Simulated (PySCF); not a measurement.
# CH₅BF₂Si: a tour of settings, part 2 of 2

PySCF 2.14.0. Atoms count from 0. Earlier steps stand in the parts before.

## Step 4: Nuclear shieldings: OLYP/pcSseg-1

The job: settings as JSON, then the geometry in Å.

```
{"job": {"kind": "nmr", "xc": "OLYP", "basis": "pcSseg-1", "pop": true, "scf": {"conv": 1e-11, "damp": 0.2}}, "charge": 0, "multiplicity": 1}
C     -1.387745    -0.509295     0.007482
Si     0.049093     0.713513    -0.264329
B      1.772810    -0.105777     0.284093
F      2.354663    -1.101900    -0.361841
F      2.479448     0.268787     1.336490
H     -2.332290    -0.074960    -0.303504
H     -1.482776    -0.789415     1.053520
H     -1.240211    -1.420858    -0.565639
H     -0.250581     1.945097     0.481731
H      0.046472     1.079463    -1.690530
```

Level: GIAO OLYP/pcSseg-1 NMR shielding, non-relativistic, gas phase.

The log of the run:

```text
damping 0.20 in the first 6 cycles
final grid: 84416 points
cycle   1  E = -555.0334313760  dE =  2.672e-01  |g| = 7.558e-01  |ddm| = 2.765e+00
cycle   2  E = -554.9786883959  dE =  5.474e-02  |g| = 9.530e-01  |ddm| = 1.067e+00
cycle   3  E = -554.9138398785  dE =  6.485e-02  |g| = 1.152e+00  |ddm| = 1.210e+00
cycle   4  E = -554.7380626941  dE =  1.758e-01  |g| = 1.512e+00  |ddm| = 1.559e+00
cycle   5  E = -554.6131343803  dE =  1.249e-01  |g| = 1.793e+00  |ddm| = 1.845e+00
cycle   6  E = -552.6474391787  dE =  1.966e+00  |g| = 3.680e+00  |ddm| = 3.748e+00
cycle   7  E = -550.4728924847  dE =  2.175e+00  |g| = 5.244e+00  |ddm| = 6.735e+00
cycle   8  E = -555.0471719805  dE = -4.574e+00  |g| = 7.062e-01  |ddm| = 6.188e+00
cycle   9  E = -555.1031991013  dE = -5.603e-02  |g| = 3.879e-01  |ddm| = 6.014e-01
cycle  10  E = -555.1383020758  dE = -3.510e-02  |g| = 6.808e-02  |ddm| = 3.448e-01
cycle  11  E = -555.1392314974  dE = -9.294e-04  |g| = 3.561e-02  |ddm| = 9.038e-02
cycle  12  E = -555.1394432540  dE = -2.118e-04  |g| = 1.370e-02  |ddm| = 3.049e-02
cycle  13  E = -555.1394761011  dE = -3.285e-05  |g| = 2.912e-03  |ddm| = 1.107e-02
cycle  14  E = -555.1394776556  dE = -1.554e-06  |g| = 4.371e-04  |ddm| = 2.311e-03
cycle  15  E = -555.1394776909  dE = -3.534e-08  |g| = 8.875e-05  |ddm| = 5.042e-04
cycle  16  E = -555.1394776936  dE = -2.637e-09  |g| = 2.270e-05  |ddm| = 1.608e-04
cycle  17  E = -555.1394776937  dE = -1.378e-10  |g| = 7.059e-06  |ddm| = 4.235e-05
cycle  18  E = -555.1394776937  dE = -1.887e-11  |g| = 7.865e-07  |ddm| = 1.098e-05
cycle  19  E = -555.1394776937  dE =  6.821e-13  |g| = 1.204e-07  |ddm| = 1.238e-06
converged SCF energy = -555.1394776937

GIAO shielding tensors (ppm)
atom      isotropic    diamagn.    paramagn.     s11        s22        s33       span
  0 C      193.215     250.502     -57.286    189.197    193.495    196.954      7.756
  1 Si     436.626     881.643    -445.017    411.490    434.148    464.241     52.751
  2 B       70.080     195.996    -125.917     44.606     81.386     84.247     39.641
  3 F      182.620     469.220    -286.600    -31.643    246.306    333.198    364.841
  4 F      175.654     468.127    -292.473    -39.842    243.420    323.384    363.226
  5 H       31.370      29.721       1.649     26.883     28.361     38.866     11.983
  6 H       31.577      30.832       0.745     27.184     29.095     38.451     11.266
  7 H       31.568      30.882       0.685     27.054     29.128     38.521     11.467
  8 H       28.094      29.673      -1.579     24.946     26.172     33.164      8.218
  9 H       27.981      29.489      -1.508     25.188     25.873     32.882      7.694
```

Wall time 14 s (1 thread of Arm Neoverse V1, shared host); peak memory 0.5 GiB.

This run: δ C0 -9.9, Si1 -92.0, B2 27.3, F3 -31.2, H8 3.70, H5 0.24 ppm (means over like atoms).

## Step 5: J couplings: PBE0/cc-pVTZ

Same as in step 4 but for these lines:

```diff
@@ -1,2 +1,2 @@
-{"job": {"kind": "nmr", "xc": "OLYP", "basis": "pcSseg-1", "pop": true, "scf": {"conv": 1e-11, "damp": 0.2}}, "charge": 0, "multiplicity": 1}
+{"job": {"kind": "j", "xc": "PBE0", "basis": "cc-pVTZ", "scf": {"aux": "def2-universal-jkfit", "guess": "huckel"}}, "charge": 0, "multiplicity": 1}
 C     -1.387745    -0.509295     0.007482
```

Level: PBE0/cc-pVTZ indirect spin-spin coupling, non-relativistic, gas phase.

The log of the run:

```text
final grid: 84416 points
cycle   1  E = -552.7756178620  dE =  5.340e-01  |g| = 3.443e+00  |ddm| = 8.857e+00
cycle   2  E = -550.8277048356  dE =  1.948e+00  |g| = 4.344e+00  |ddm| = 2.470e+01
cycle   3  E = -554.9139992739  dE = -4.086e+00  |g| = 4.426e-01  |ddm| = 2.345e+01
cycle   4  E = -554.9352445971  dE = -2.125e-02  |g| = 3.707e-01  |ddm| = 1.446e+00
cycle   5  E = -554.9717001503  dE = -3.646e-02  |g| = 6.211e-02  |ddm| = 6.505e-01
cycle   6  E = -554.9724857703  dE = -7.856e-04  |g| = 1.832e-02  |ddm| = 1.266e-01
cycle   7  E = -554.9725510388  dE = -6.527e-05  |g| = 4.435e-03  |ddm| = 2.874e-02
cycle   8  E = -554.9725535568  dE = -2.518e-06  |g| = 2.359e-03  |ddm| = 6.432e-03
cycle   9  E = -554.9725543875  dE = -8.308e-07  |g| = 2.406e-04  |ddm| = 2.550e-03
cycle  10  E = -554.9725544014  dE = -1.387e-08  |g| = 9.922e-05  |ddm| = 5.377e-04
cycle  11  E = -554.9725544037  dE = -2.246e-09  |g| = 1.375e-05  |ddm| = 1.391e-04
cycle  12  E = -554.9725544037  dE = -4.309e-11  |g| = 7.060e-06  |ddm| = 4.079e-05
converged SCF energy = -554.9725544037

Indirect spin-spin couplings (Hz)
  i      j    bonds     total        FC       PSO       DSO        SD
  0 C    1 Si   1    -33.564   -33.234     1.337    -0.065    -1.602
  0 C    2 B    2      2.186     2.374    -0.128     0.033    -0.094
  0 C    3 F    3     -1.445    -0.865    -0.316    -0.060    -0.204
  0 C    4 F    3      1.935     2.707    -0.120    -0.160    -0.492
  0 C    5 H    1    110.893   108.516     1.803     0.573         -
  0 C    6 H    1    108.460   106.023     1.850     0.587         -
  0 C    7 H    1    108.538   106.115     1.833     0.590         -
  0 C    8 H    2      1.365     1.528     0.059    -0.222         -
  0 C    9 H    2      0.184     0.341     0.053    -0.210         -
  1 Si   2 B    1   -111.765  -111.107     0.482    -0.178    -0.963
  1 Si   3 F    2    -44.702   -42.602     0.332     0.066    -2.497
  1 Si   4 F    2    -44.657   -42.025     0.145     0.069    -2.845
  1 Si   5 H    2      6.911     6.747     0.143     0.151    -0.130
  1 Si   6 H    2      5.414     5.287     0.146     0.143    -0.162
  1 Si   7 H    2      5.985     5.888     0.120     0.138    -0.161
  1 Si   8 H    1   -137.338  -137.722     0.529    -0.223     0.078
  1 Si   9 H    1   -132.938  -133.286     0.480    -0.224     0.091
  2 B    3 F    1   -232.847  -176.515   -55.739     0.932    -1.525
  2 B    4 F    1   -233.141  -176.291   -56.277     0.926    -1.498
  2 B    5 H    3      6.959     7.061     0.194    -0.328     0.032
  2 B    6 H    3      0.294     0.286    -0.150     0.170    -0.013
  2 B    7 H    3      0.302     0.336    -0.164     0.152    -0.020
  2 B    8 H    2      5.548     5.709    -0.153    -0.057     0.049
  2 B    9 H    2      4.350     4.455    -0.144    -0.030     0.069
  3 F    4 F    2   -270.943    38.597  -310.962    -0.898     2.319
  3 F    5 H    4     -0.398    -0.050     0.674    -1.003    -0.019
  3 F    7 H    4     -0.845    -0.425    -0.674     0.322    -0.068
  3 F    8 H    3     19.437    20.167     0.636    -1.538     0.172
  3 F    9 H    3     -4.288    -3.843    -0.215    -0.322     0.092
  4 F    5 H    4      2.813     2.963     0.820    -1.069     0.100
  4 F    6 H    4     -0.686    -0.555     0.011    -0.157     0.015
  4 F    7 H    4     -0.726    -0.357     0.537    -0.762    -0.144
  4 F    8 H    3     -5.628    -4.930    -0.589    -0.096    -0.013
  4 F    9 H    3     14.420    14.856     0.598    -1.267     0.232
  5 H    6 H    2    -13.126   -13.413     2.933    -2.646         -
  5 H    7 H    2    -13.152   -13.438     2.923    -2.637         -
  5 H    8 H    3      1.334     1.474     0.264    -0.404         -
  5 H    9 H    3      2.176     2.294     0.248    -0.365         -
  6 H    7 H    2    -13.307   -13.609     2.885    -2.583         -
  6 H    8 H    3      0.824     1.008     0.315    -0.499         -
  6 H    9 H    3      9.453    10.437     1.351    -2.334         -
  7 H    8 H    3      8.995     9.995     1.343    -2.343         -
  7 H    9 H    3      1.113     1.272     0.292    -0.451         -
  8 H    9 H    2     -2.290    -1.226     0.677    -1.741         -
```

Wall time 32 s (1 thread of Arm Neoverse V1, shared host); peak memory 0.78 GiB.

This basis has no tight s functions, so the Fermi-contact terms are rough.

This run: J(F3,F4) -270.9 Hz, J(B2,F3) -233.0 Hz, J(Si1,H8) -135.1 Hz (means over like pairs).

## Step 6: Nuclear shieldings: PBE0/6-31G*

Same as in step 5 but for these lines:

```diff
@@ -1,2 +1,2 @@
-{"job": {"kind": "j", "xc": "PBE0", "basis": "cc-pVTZ", "scf": {"aux": "def2-universal-jkfit", "guess": "huckel"}}, "charge": 0, "multiplicity": 1}
+{"job": {"kind": "nmr", "xc": "PBE0", "basis": "6-31G*", "pop": false}, "charge": 0, "multiplicity": 1}
 C     -1.387745    -0.509295     0.007482
```

Method: GIAO PBE0/6-31G* NMR shielding, non-relativistic, gas phase.

The log of the run:

```text
coarse grid: 9072 points
cycle   1  E = -554.7649689063  dE =  2.920e-01  |g| = 6.894e-01  |ddm| = 2.688e+00
cycle   2  E = -554.6846324613  dE =  8.034e-02  |g| = 9.796e-01  |ddm| = 9.588e-01
cycle   3  E = -554.8510884325  dE = -1.665e-01  |g| = 4.143e-02  |ddm| = 5.669e-01
cycle   4  E = -554.8513644549  dE = -2.760e-04  |g| = 2.300e-02  |ddm| = 4.754e-02
cycle   5  E = -554.8514966198  dE = -1.322e-04  |g| = 3.139e-03  |ddm| = 2.089e-02
cycle   6  E = -554.8514998486  dE = -3.229e-06  |g| = 4.827e-04  |ddm| = 4.181e-03
final grid: 84416 points
cycle   7  E = -554.8301856974  dE = -2.354e-05  |g| = 4.771e-03  |ddm| = 1.563e-02
cycle   8  E = -554.8301833416  dE =  2.356e-06  |g| = 5.627e-03  |ddm| = 8.434e-03
cycle   9  E = -554.8301917949  dE = -8.453e-06  |g| = 2.294e-04  |ddm| = 4.650e-03
cycle  10  E = -554.8301918105  dE = -1.556e-08  |g| = 6.813e-05  |ddm| = 3.452e-04
cycle  11  E = -554.8301918115  dE = -9.932e-10  |g| = 3.353e-05  |ddm| = 7.592e-05
cycle  12  E = -554.8301918117  dE = -1.772e-10  |g| = 6.575e-06  |ddm| = 2.146e-05
converged SCF energy = -554.8301918117

GIAO shielding tensors (ppm)
atom      isotropic    diamagn.    paramagn.     s11        s22        s33       span
  0 C      205.716     250.252     -44.536    201.297    206.052    209.800      8.503
  1 Si     482.471     883.776    -401.305    460.250    483.406    503.756     43.506
  2 B       82.813     196.500    -113.687     55.998     93.431     99.010     43.012
  3 F      209.977     469.601    -259.624      2.944    273.721    353.266    350.322
  4 F      206.777     468.748    -261.970     -2.080    272.256    350.155    352.235
  5 H       32.177      29.595       2.582     27.402     29.111     40.017     12.616
  6 H       32.323      30.314       2.009     27.650     29.855     39.464     11.813
  7 H       32.288      30.344       1.944     27.451     29.861     39.552     12.101
  8 H       28.489      30.138      -1.649     25.285     26.578     33.605      8.320
  9 H       28.408      29.991      -1.583     25.624     26.233     33.368      7.743
```

Wall time 4.1 s (1 thread of Arm Neoverse V1, shared host); peak memory 0.45 GiB.

Key values: δ C0 -9.3, Si1 -67.0, B2 28.7, F3 -15.8, H8 3.96, H5 0.15 ppm (means over like atoms).

## Step 7: Side by side: spin-spin couplings

Couplings (Hz), each a mean over the pairs like the one named, with basis size and wall time:

| run | F3–F4 | Si1–H8 | B2–F3 | C0–H5 | Si1–B2 | Si1–F3 | C0–Si1 | functions | time |
| --- | --- | --- | --- | --- | --- | --- | --- | --- | --- |
| CAM-B3LYP/6-31G | -199.0 | -181.4 | -151.5 | 138.8 | -127.1 | -52.7 | -51.5 | 59 | 6.5 s |
| PBE0/cc-pVTZ | -270.9 | -135.1 | -233.0 | 109.3 | -111.8 | -44.7 | -33.6 | 224 | 32 s |

## Step 8: Outcome

This closing draws on all 2 parts.

| quantity | value |
| --- | --- |
| 13C shifts against TMS (OLYP/pcSseg-1) | -9.9 ppm |
| 1H shifts against TMS (OLYP/pcSseg-1, means over atoms taken as alike) | 3.70, 0.24 ppm |
| 29Si shifts against TMS (OLYP/pcSseg-1) | -92.0 ppm |
| 11B shifts against BF3·OEt2 (OLYP/pcSseg-1) | 27.3 ppm |
| 19F shifts against CFCl3 (OLYP/pcSseg-1, means over atoms taken as alike) | -31.2 ppm |
| largest coupling of the table (CAM-B3LYP/6-31G) | 2J(F,F) F3–F4, -199.0 Hz |
| range of J(F3,F4), mean over like pairs | -270.9 to -199.0 Hz |

Single values in the summary come from the first run of each kind that ended normally (OLYP/pcSseg-1; CAM-B3LYP/6-31G), which need not be the best level. At OLYP/pcSseg-1: Shielding is most anisotropic at F3, F4 (span 364 ppm, paramagnetic term -290 ppm). Of the pairs tabulated at CAM-B3LYP/6-31G, F3–F4 couples most strongly (-199.0 Hz; Fermi contact 147.4 Hz). Couplings across rotatable bonds belong to this one conformer; where others are populated, the observed values are averages. Density functionals describe couplings to fluorine poorly, F–F couplings above all, so those rows are rough. The coupling F3–F4, as a mean over pairs of its kind, runs from -270.9 Hz (PBE0/cc-pVTZ) to -199.0 Hz (CAM-B3LYP/6-31G). Couplings from bases without tight functions are rough.
